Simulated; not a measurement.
# C2H4BClS: harmonic frequencies at the relaxed geometry

At which frequencies does C2H4BClS vibrate? Wanted for C2H4BClS: harmonic frequencies at the relaxed geometry. SMILES: C=C(Cl)BS.

Computed with an electronic-structure code through its Python package. Level of theory: B3LYP/def2-SVP.

### Step 1. The structure

Bond lengths: C1–C2 1.300 Å, C2–Cl3 1.756 Å, C2–B4 1.609 Å, B4–S5 1.822 Å, C1–H6 1.159 Å, C1–H7 1.051 Å, B4–H8 1.188 Å, S5–H9 1.350 Å. Angles: C1–C2–Cl3 120.8°, C1–C2–B4 120.8°, Cl3–C2–B4 118.3°, C2–C1–H6 117.8°, C2–C1–H7 125.4°, H6–C1–H7 116.7°, C2–B4–S5 123.8°, C2–B4–H8 116.1°, S5–B4–H8 120.0°, B4–S5–H9 92.6°.

The script reads c2h4bcls.xyz:

```xyz
9

C    -1.43030    0.27940    0.74620
C    -0.25170    0.50310    0.24660
Cl    0.30910    2.14240   -0.03790
B     0.74690   -0.71370   -0.08800
S     2.41280   -0.49230   -0.79070
H    -2.11010    1.19360    0.95990
H    -1.84800   -0.66930    0.91770
H     0.31530   -1.80680    0.08630
H     1.94460   -0.48280   -2.05710
```

### Step 2. The code

Input file run_freq.py:

```python
"""Harmonic frequencies of C2H4BClS at its relaxed geometry."""

import itertools
import logging
import sys

import dft
from ase.data import atomic_numbers, covalent_radii
import numpy as np

logging.basicConfig(stream=sys.stdout, format="%(name)s: %(message)s")
log = logging.getLogger("calc")
log.setLevel(logging.INFO)

params = {
    "basis": "def2-SVP",
    "functional": "b3lyp",
}


def main() -> None:
    system = dft.Crystal.molecule_from_extxyz("c2h4bcls.xyz")

    base = system.calculation()
    base = base.basis(gaussian=params["basis"])
    base = base.functional(params["functional"])
    symbols = [site.symbol for site in system.cartesian_sites]
    start = np.array([site.position_ang for site in system.cartesian_sites], dtype=float)
    summary = base.relax(force_tolerance=0.003).run(threads=1, backend="cpu").report
    end = np.array(summary["positions_ang"])

    # pairs closer than 1.2 times the sum of covalent radii, before or after
    radius = [covalent_radii[atomic_numbers[s]] for s in symbols]
    span = lambda where, i, j: np.linalg.norm(where[i] - where[j])
    bonded = [(i, j) for i, j in itertools.combinations(range(len(symbols)), 2) if min(span(start, i, j), span(end, i, j)) < 1.2 * (radius[i] + radius[j])]
    log.info("pair        before    after (A)")
    for i, j in bonded:
        print(f"{symbols[i]}{i}-{symbols[j]}{j}".ljust(10), f"{span(start, i, j):8.4f} {span(end, i, j):8.4f}")

    # frequencies need a stationary point, so they are taken at the relaxed geometry
    minimum = dft.Crystal.molecule()
    for symbol, place in zip(symbols, end):
        minimum = minimum.atom(symbol, place.tolist())
    vibrating = (
        minimum.calculation()
        .basis(gaussian=params["basis"])
        .functional(params["functional"])
        .phonons(temperatures=(200, 600, 100))
    )
    vib = vibrating.run(threads=1, backend="cpu").report["vibrations"]
    sums = vib["harmonic_sums"]
    modes = [m["omega_inv_cm"] for m in sums["modes_at_gamma"] if m["rigid_motion"] == "no"]
    print("frequencies (1/cm):", " ".join(f"{w:.0f}" for w in modes))
    print("imaginary modes:", sum(w < 0 for w in modes), " zero-point energy:", round(sums["zero_point_energy_ev"], 4), "eV")
    log.info("T (K)   F_vib (eV)   S_vib (meV/K)   C_vib (meV/K)")
    for row in zip(sums["temperatures_k"], sums["vibrational_free_energy_ev"], vib["entropy_ev_per_k"], vib["heat_capacity_ev_per_k"]):
        log.info(f"{row[0]:6.1f} {row[1]:11.4f} {1000 * row[2]:13.4f} {1000 * row[3]:15.4f}")


if __name__ == "__main__":
    main()
```

### Step 3. Launch

Started as:

```bash
python run_freq.py
```

Log:

```text
calc: pair        before    after (A)
C0-C1        1.2995   1.3441
C0-H5        1.1591   1.0936
C0-H6        1.0507   1.0932
C1-Cl2       1.7558   1.7708
C1-B3        1.6093   1.5577
B3-S4        1.8215   1.7787
B3-H7        1.1881   1.2040
S4-H8        1.3502   1.3574
frequencies (1/cm): 97 167 344 361 422 553 572 710 744 822 891 937 962 1117 1216 1396 1650 2628 2641 3145 3247
imaginary modes: 0  zero-point energy: 1.5263 eV
calc: T (K)   F_vib (eV)   S_vib (meV/K)   C_vib (meV/K)
calc:  200.0      1.5036        0.2894          0.4078
calc:  300.0      1.4642        0.5008          0.6457
calc:  400.0      1.4034        0.7144          0.8402
calc:  500.0      1.3217        0.9187          0.9898
calc:  600.0      1.2201        1.1098          1.1059
```

It took 3.3 min on 1 thread of Arm Neoverse V2, shared host; peak memory 0.29 GiB.

Lines on the test bed's own set-up are left out of the output.

### Step 4. What each run gave

One row for each of the 2 runs:

```csv
run,kind of run,energy from run 1 (eV),SCF cycles in all,CPU time (s)
1,relaxation,0.0000,128,65
2,phonons,0.0000,341,130
```

### Step 5. How the relaxation of run 1 went

The steps of the relaxation:

```
step  E - E(step 1) (eV)  largest force component (eV/Å)
   1              0.0000                          3.6579
   2             -0.2087                          1.1025
   3             -0.3605                          1.0150
   4             -0.5140                          1.4956
   5             -0.7375                          1.3899
   6             -0.9370                          1.2463
   7             -1.1021                          0.5348
   8             -1.1179                          0.2183
   9             -1.1202                          0.1279
  10             -1.1221                          0.1032
  11             -1.1237                          0.0207
  12             -1.1240                          0.0141
  13             -1.1243                          0.0272
  14             -1.1243                          0.0109
  15             -1.1243                          0.0029
```

Step 1 is the start.

Before: Bond lengths: C1–C2 1.300 Å, C2–Cl3 1.756 Å, C2–B4 1.609 Å, B4–S5 1.822 Å, C1–H6 1.159 Å, C1–H7 1.051 Å, B4–H8 1.188 Å, S5–H9 1.350 Å. Angles: C1–C2–Cl3 120.8°, C1–C2–B4 120.8°, Cl3–C2–B4 118.3°, C2–C1–H6 117.8°, C2–C1–H7 125.4°, H6–C1–H7 116.7°, C2–B4–S5 123.8°, C2–B4–H8 116.1°, S5–B4–H8 120.0°, B4–S5–H9 92.6°.

After: Bond lengths: C1–C2 1.344 Å, C2–Cl3 1.771 Å, C2–B4 1.558 Å, B4–S5 1.779 Å, C1–H6 1.094 Å, C1–H7 1.093 Å, B4–H8 1.204 Å, S5–H9 1.357 Å. Angles: C1–C2–Cl3 118.4°, C1–C2–B4 122.1°, Cl3–C2–B4 119.5°, C2–C1–H6 122.8°, C2–C1–H7 119.2°, H6–C1–H7 118.0°, C2–B4–S5 126.0°, C2–B4–H8 118.2°, S5–B4–H8 115.8°, B4–S5–H9 97.4°.

### Step 6. Vibrations

Frequencies (cm⁻¹; negative: imaginary): 97, 167, 344, 361, 422, 553, 572, 710, 744, 822, 891, 937, 962, 1117, 1216, 1396, 1650, 2628, 2641, 3145, 3247.

### Step 7. Outcome

```
                             quantity        value
                        runs compared            2
     moves of the relaxation of run 1           14
               energy gained in run 1     1.124 eV
last largest force component of run 1  0.0029 eV/Å
                    highest frequency    3247 cm⁻¹
                      imaginary modes            0
                    zero-point energy     1.526 eV
```

Run 1: After 14 moves the largest shift is 1.137 Å, of atom 9 (H). So large a move can change the bonding: the results belong to the relaxed structure. All frequencies are real, so the geometry is a minimum. The values are harmonic; measured fundamentals also hold anharmonic shifts, mostly downward for stretches. The frequencies are harmonic and unscaled, in a modest basis. The result belongs to the one conformer reached from this start, and soft torsions count as harmonic oscillators. b3lyp holds the VWN-RPA fit, as in Gaussian; the form of ORCA and Turbomole is b3lyp5.
